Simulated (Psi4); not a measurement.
# C2H6AlCl (SMILES [CH3][Al]([CH3])[Cl]): BHLYP/cc-pVDZ

Aim: the energy change on altering one bond length of C2H6AlCl at BHLYP/cc-pVDZ, from 2 runs. 

The results are computed with Psi4 1.11.

2 further runs of the same task are left out: 2 set aside as unsound or not needed.

### Step 1. The molecule

The species is C2H6AlCl (10 atoms), meant as a singlet with charge 0. As SMILES, `[CH3][Al]([CH3])[Cl]`. Geometry: relaxed at PBE0-D4/def2-TZVP.

Bond lengths: C1–Al2 1.942 Å, Al2–C3 1.942 Å, Al2–Cl4 2.114 Å, C1–H5 1.092 Å, C1–H6 1.095 Å, C1–H7 1.095 Å, C3–H8 1.095 Å, C3–H9 1.093 Å, C3–H10 1.094 Å. Some angles: C1–Al2–C3 125.8°, C1–Al2–Cl4 117.8°, C3–Al2–Cl4 116.4°, Al2–C1–H5 112.5°, Al2–C1–H6 110.7°, Al2–C1–H7 110.7°, Al2–C3–H8 110.7°, Al2–C3–H9 112.6°, Al2–C3–H10 110.7°, H5–C1–H6 108.1°.

### Step 2. A single-point energy at BHLYP/cc-pVDZ

The input, c2h6alcl.inp:

```
memory 1.6 GB

molecule geom {
  0 1
  C     -0.517700     1.358200    -0.989200
  Al    -0.252300    -0.446600    -0.322400
  C      0.742200    -0.932200     1.273500
  Cl    -1.112300    -2.038200    -1.415400
  H     -1.121400     1.383800    -1.898300
  H     -1.010200     1.981400    -0.235400
  H      0.443800     1.835600    -1.206000
  H      0.102400    -1.471200     1.979300
  H      1.158700    -0.063300     1.788800
  H      1.566900    -1.607500     1.025200
  units angstrom
  symmetry c1
}

set basis cc-pVDZ
set puream true
set e_convergence 1e-09
set d_convergence 1e-08
set scf_type pk
set dft_radial_points 99
set dft_spherical_points 590

energy_value, wavefunction = energy('bhhlyp', return_wfn=True)
oeprop(wavefunction, 'MAYER_INDICES', 'QUADRUPOLE', 'WIBERG_LOWDIN_INDICES', title='BHHLYP')
print_variables()
```

Launch:

```console
$ psi4 c2h6alcl.inp c2h6alcl.out -n 1
```

c2h6alcl.out:

```text
[...]
  Running in c1 symmetry.
[...]
  Nuclear repulsion =  189.762243294910661
[...]
  Multiplicity = 1
[...]
  Nalpha       = 24
  Nbeta        = 24
[...]
    Number of basis functions: 94
[...]
   @RKS iter   1:  -782.17508196960239   -4.92264e-01   8.18584e-03 DIIS/ADIIS
[...]
   @RKS iter  11:  -782.49053453193437   -2.61480e-12   1.70046e-09 DIIS
[...]
    Orbital Energies [Eh]
    ---------------------
    Doubly Occupied:
       1A   -102.772637     2A    -57.002824     3A    -10.569196
       4A    -10.568722     5A     -9.852375     6A     -7.500483
       7A     -7.497846     8A     -7.497117     9A     -4.445725
      10A     -2.911506    11A     -2.908106    12A     -2.904783
      13A     -0.903162    14A     -0.787754    15A     -0.778721
      16A     -0.474193    17A     -0.465316    18A     -0.464011
      19A     -0.459091    20A     -0.456970    21A     -0.380677
      22A     -0.379033    23A     -0.375282    24A     -0.330246
[...]
  @RKS Final Energy:  -782.49053453193437
   => Energetics <=
    Nuclear Repulsion Energy =            189.7622432949106610
    One-Electron Energy =               -1457.0094347213514538
    Two-Electron Energy =                 515.6666126419870579
    DFT Exchange-Correlation Energy =     -30.9099557474806268
    Empirical Dispersion Energy =           0.0000000000000000
    VV10 Nonlocal Energy =                  0.0000000000000000
    Total Energy =                       -782.4905345319343724
[...]
 Multipole Moments:
 ------------------------------------------------------------------------------------
     Multipole            Electronic (a.u.)      Nuclear  (a.u.)        Total (a.u.)
 ------------------------------------------------------------------------------------
 L = 1.  Multiply by 2.5417464519 to convert [e a0] to [Debye]
 Dipole X            :         -3.6878598            4.0419775            0.3541177
 Dipole Y            :         -6.6894461            7.3400190            0.6505729
 Dipole Z            :         -4.6988061            5.1492524            0.4504462
 Magnitude           :                                                    0.8669177
 L = 2.  Multiply by 1.3450342976 to convert [e a0^2] to [Debye ang]
 Quadrupole XX       :       -117.6097949           89.5095590          -28.1002359
 Quadrupole XY       :        -42.0697223           41.4811498           -0.5885725
[...]
```

Wall time 23 s (1 thread of Intel Xeon 6975P-C (Granite Rapids), shared host); peak memory 0.89 GiB.

### Step 3. The distorted shape at the same level

The input, job.inp:

```
memory 1.6 GB

molecule molecule1 {
  C     -0.259709     1.835664    -0.661311
  Al     0.005691     0.030864     0.005489
  C      1.000191    -0.454736     1.601389
  Cl    -1.112300    -2.038200    -1.415400
  H     -0.863409     1.861264    -1.570411
  H     -0.752209     2.458864     0.092489
  H      0.701791     2.313064    -0.878111
  H      0.360391    -0.993736     2.307189
  H      1.416691     0.414164     2.116689
  H      1.824891    -1.130036     1.353089
  units angstrom
  symmetry c1
  no_reorient
  no_com
}

set globals {
  basis                cc-pVDZ
  puream               true
  e_convergence        1e-09
  d_convergence        1e-08
  scf_type             pk
  dft_radial_points    99
  dft_spherical_points 590
}

E, wfn = energy("bhhlyp", return_wfn=True)
```

Launch:

```console
$ psi4 -n 1 job.inp job.out
```

job.out:

```text
[...]
  Running in c1 symmetry.
[...]
  Nuclear repulsion =  171.000508530335168
[...]
  Multiplicity = 1
[...]
  Nalpha       = 24
  Nbeta        = 24
[...]
    Number of basis functions: 94
[...]
   @RKS iter   1:  -782.11701574385984   -6.97028e-01   8.21134e-03 ADIIS/DIIS
[...]
   @RKS iter  11:  -782.44306044116342   -5.68434e-13   4.51359e-09 DIIS
[...]
    Orbital Energies [Eh]
    ---------------------
    Doubly Occupied:
       1A   -102.735875     2A    -57.051890     3A    -10.595926
       4A    -10.595272     5A     -9.808983     6A     -7.457968
       7A     -7.454373     8A     -7.454136     9A     -4.488856
      10A     -2.954739    11A     -2.950690    12A     -2.947872
      13A     -0.830538    14A     -0.811620    15A     -0.802081
      16A     -0.490037    17A     -0.486217    18A     -0.479965
      19A     -0.479172    20A     -0.462023    21A     -0.366431
      22A     -0.340195    23A     -0.316039    24A     -0.313730
[...]
  @RKS Final Energy:  -782.44306044116342
   => Energetics <=
    Nuclear Repulsion Energy =            171.0005085303351677
    One-Electron Energy =               -1419.4493658088354096
    Two-Electron Energy =                 496.8639944849464314
    DFT Exchange-Correlation Energy =     -30.8581976476094155
    Empirical Dispersion Energy =           0.0000000000000000
    VV10 Nonlocal Energy =                  0.0000000000000000
    Total Energy =                       -782.4430604411631975
[...]
 Multipole Moments:
 ------------------------------------------------------------------------------------
     Multipole            Electronic (a.u.)      Nuclear  (a.u.)        Total (a.u.)
 ------------------------------------------------------------------------------------
 L = 1.  Multiply by 2.5417464519 to convert [e a0] to [Debye]
 Dipole X            :         23.0257298          -22.1175039            0.9082259
 Dipole Y            :         41.4360404          -39.7579782            1.6780622
 Dipole Z            :         29.3661456          -28.2117988            1.1543468
 Magnitude           :                                                    2.2300860
[...]
```

It took 25 s on 1 thread of Intel Xeon 6975P-C (Granite Rapids), shared host; peak memory 0.87 GiB.

### Step 4. What came out

Level: BHLYP/cc-pVDZ.

| quantity | value |
| --- | --- |
| first shape: total energy | -782.49053 Eh |
| first shape: dipole moment | 2.20 D |
| first shape: HOMO energy | -8.99 eV |
| first shape: LUMO energy | 0.20 eV |
| first shape: HOMO–LUMO gap | 9.19 eV |
| distorted shape: total energy | -782.44306 Eh |
| distorted shape: dipole moment | 5.67 D |
| distorted shape: HOMO energy | -8.54 eV |
| distorted shape: LUMO energy | -0.64 eV |
| distorted shape: HOMO–LUMO gap | 7.90 eV |
| energy change with the Al2–Cl4 bond stretched from 2.114 to 2.748 Å | 1.292 eV |

What this shows: With the Al2–Cl4 bond stretched from 2.114 to 2.748 Å the energy rises by 1.29 eV (30 kcal/mol). The first shape isn't relaxed at this level, so the change isn't measured from a minimum.
